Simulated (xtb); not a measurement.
# CH6AsB (SMILES CB[AsH2]) at GFN1-xTB

What is the vertical singlet–triplet gap of CH6AsB at GFN1-xTB? 

Program for the calculation: xtb 6.7.1.

16 further runs of the same task are left out: 16 set aside as unsound or not needed.

## (1) The system as given

CH6AsB has 9 atoms, charge 0, and is taken as a singlet. SMILES: `CB[AsH2]`. The shape comes from GFN2-xTB, which is rough for such elements, and wasn't checked as a minimum. This is one conformer, not always the lowest.

Bond lengths: C1–B2 1.567 Å, B2–As3 2.036 Å, C1–H4 1.093 Å, C1–H5 1.088 Å, C1–H6 1.093 Å, B2–H7 1.174 Å, As3–H8 1.508 Å, As3–H9 1.507 Å. Some angles: C1–B2–As3 119.8°, C1–B2–H7 120.1°, As3–B2–H7 120.2°, B2–C1–H4 110.0°, B2–C1–H5 115.5°, B2–C1–H6 110.4°, B2–As3–H8 92.4°, B2–As3–H9 92.0°, H4–C1–H5 107.7°, H4–C1–H6 104.9°.

## (2) Energy and forces at GFN1-xTB

.CHRG

```
0
```

.UHF

```
0
```

mol.xyz

```xyz
9

C     -0.66940000     0.97861000    -0.75344000
B      0.37270000    -0.06190000    -0.21908000
As    -0.02706000    -1.11145000     1.47861000
H     -1.62276000     0.48248000    -0.95392000
H     -0.37841000     1.51216000    -1.65594000
H     -0.89495000     1.72114000     0.01600000
H      1.37742000    -0.23950000    -0.80034000
H      0.47816000    -2.39889000     0.87633000
H      1.36431000    -0.88266000     2.01179000
```

Command:

```
$ xtb --gfn 1 --grad --parallel 1 -- mol.xyz > out.txt
```

What it wrote:

```text
* xtb version 6.7.1
[...]
          :  # basis functions                  30          :
[...]
          :  # electrons                        18          :
[...]
          :  Hamiltonian                  GFN1-xTB          :
[...]
          :  net charge                          0          :
          :  unpaired electrons                  0          :
[...]
   *** convergence criteria satisfied after 11 iterations ***
[...]
         ::                     SUMMARY                     ::
         :::::::::::::::::::::::::::::::::::::::::::::::::::::
         :: total energy              -9.092904988215 Eh    ::
         :: gradient norm              0.017931336396 Eh/a0 ::
         :: HOMO-LUMO gap              2.866041216838 eV    ::
         ::.................................................::
         :: SCC energy                -9.185482354125 Eh    ::
         :: -> electrostatic           0.002309082521 Eh    ::
         :: repulsion energy           0.094997169822 Eh    ::
         :: dispersion energy         -0.002419803912 Eh    ::
         :: halogen bond corr.         0.000000000000 Eh    ::
         :: add. restraining           0.000000000000 Eh    ::
         :: total charge               0.000000000000 e     ::
         :::::::::::::::::::::::::::::::::::::::::::::::::::::
[...]
         9        2.0000           -0.3889206             -10.5831 (HOMO)
        10                         -0.2835955              -7.7170 (LUMO)
[...]
     #   Z sym  total        # sym  WBO       # sym  WBO       # sym  WBO
 ---------------------------------------------------------------------------
     1   6 C    3.976 --     2 B    1.073     5 H    0.983     6 H    0.959
                             4 H    0.956
     2   5 B    3.138 --     1 C    1.073     3 As   0.990     7 H    0.953
     3  33 As   2.957 --     2 B    0.990     8 H    0.973     9 H    0.971
     4   1 H    1.003 --     1 C    0.956
     5   1 H    1.008 --     1 C    0.983
     6   1 H    1.003 --     1 C    0.959
     7   1 H    0.994 --     2 B    0.953
     8   1 H    1.004 --     3 As   0.973
     9   1 H    1.004 --     3 As   0.971
 ---------------------------------------------------------------------------
[...]
          | TOTAL ENERGY               -9.092904988215 Eh   |
          | GRADIENT NORM               0.017931336396 Eh/α |
          | HOMO-LUMO GAP               2.866041216838 eV   |
           -------------------------------------------------
[...]
```

Standard error:

```text
normal termination of xtb
```

It took 0.021 s on 1 thread of Intel Xeon 6975P-C (Granite Rapids), shared host.

## (3) The triplet, same level

.CHRG is that of step 2.

.UHF

```
2
```

coord

```
$coord
     -1.264982667824      1.849304882820     -1.423795251338  c
      0.704300926648     -0.116974047114     -0.414001199383  b
     -0.051135988932     -2.100336101215      2.794167945133  as
     -3.066571965998      0.911755060609     -1.802647544803  h
     -0.715091262820      2.857568256614     -3.129273078813  h
     -1.691210395234      3.252483222138      0.030235617994  h
      2.602946558582     -0.452589406848     -1.512423406583  h
      0.903591443751     -4.533245103104      1.656023694793  h
      2.578172249088     -1.667985661162      3.801732120261  h
$end
```

Command:

```
$ xtb coord --gfn 1 --grad --json -P 1 | tee coord.out
```

What it wrote:

```text
* xtb version 6.7.1
[...]
          :  # basis functions                  30          :
[...]
          :  # electrons                        18          :
[...]
          :  Hamiltonian                  GFN1-xTB          :
[...]
          :  net charge                          0          :
          :  unpaired electrons                  2          :
[...]
   *** convergence criteria satisfied after 14 iterations ***
[...]
         ::                     SUMMARY                     ::
         :::::::::::::::::::::::::::::::::::::::::::::::::::::
         :: total energy              -8.971735845727 Eh    ::
         :: gradient norm              0.056249264479 Eh/a0 ::
         :: HOMO-LUMO gap              1.741458140954 eV    ::
         ::.................................................::
         :: SCC energy                -9.064313211635 Eh    ::
         :: -> electrostatic           0.004829617843 Eh    ::
         :: repulsion energy           0.094997169820 Eh    ::
         :: dispersion energy         -0.002419803912 Eh    ::
         :: halogen bond corr.         0.000000000000 Eh    ::
         :: add. restraining           0.000000000000 Eh    ::
         :: total charge              -0.000000000000 e     ::
         :::::::::::::::::::::::::::::::::::::::::::::::::::::
[...]
        10        1.0000           -0.2732371              -7.4352 (HOMO)
        11                         -0.2092397              -5.6937 (LUMO)
[...]
     #   Z sym  total        # sym  WBO       # sym  WBO       # sym  WBO
 ---------------------------------------------------------------------------
     1   6 c    3.976 --     2 b    1.036     6 h    0.970     4 h    0.969
                             5 h    0.952
     2   5 b    3.080 --     3 as   1.044     1 c    1.036     7 h    0.854
     3  33 as   3.128 --     2 b    1.044     9 h    0.958     8 h    0.958
                             7 h    0.108
     4   1 h    1.018 --     1 c    0.969
     5   1 h    1.004 --     1 c    0.952
     6   1 h    1.017 --     1 c    0.970
     7   1 h    0.988 --     2 b    0.854     3 as   0.108
     8   1 h    1.006 --     3 as   0.958
     9   1 h    1.006 --     3 as   0.958
 ---------------------------------------------------------------------------
[...]
          | TOTAL ENERGY               -8.971735845727 Eh   |
          | GRADIENT NORM               0.056249264479 Eh/α |
          | HOMO-LUMO GAP               1.741458140954 eV   |
           -------------------------------------------------
[...]
```

Standard error:

```text
normal termination of xtb
```

It took 0.025 s on 1 thread of Intel Xeon 6975P-C (Granite Rapids), shared host.

## (4) What came out

Level: GFN1-xTB.

```
                                        quantity         value
                           singlet: total energy   -9.09290 Eh
                          singlet: dipole moment        1.18 D
                            singlet: HOMO energy     -10.58 eV
                            singlet: LUMO energy      -7.72 eV
                          singlet: HOMO–LUMO gap       2.87 eV
                      singlet: dispersion energy  -6.35 kJ/mol
               singlet: largest force on an atom    0.590 eV/Å
                           triplet: total energy   -8.97174 Eh
                          triplet: dipole moment        1.68 D
            triplet: HOMO energy (partly filled)      -7.44 eV
                            triplet: LUMO energy      -5.69 eV
                      triplet: dispersion energy  -6.35 kJ/mol
               triplet: largest force on an atom    2.088 eV/Å
vertical energy of the triplet above the singlet      3.297 eV
```

The method runs without spin polarisation, so open shells lack the exchange term that lowers high spin: such gaps come out too high and can have the wrong sign. The largest force (singlet) is 0.59 eV/Å: the shape isn't a stationary point for this species at this level. At this shape the triplet lies 3.30 eV (318 kJ/mol) above the singlet.
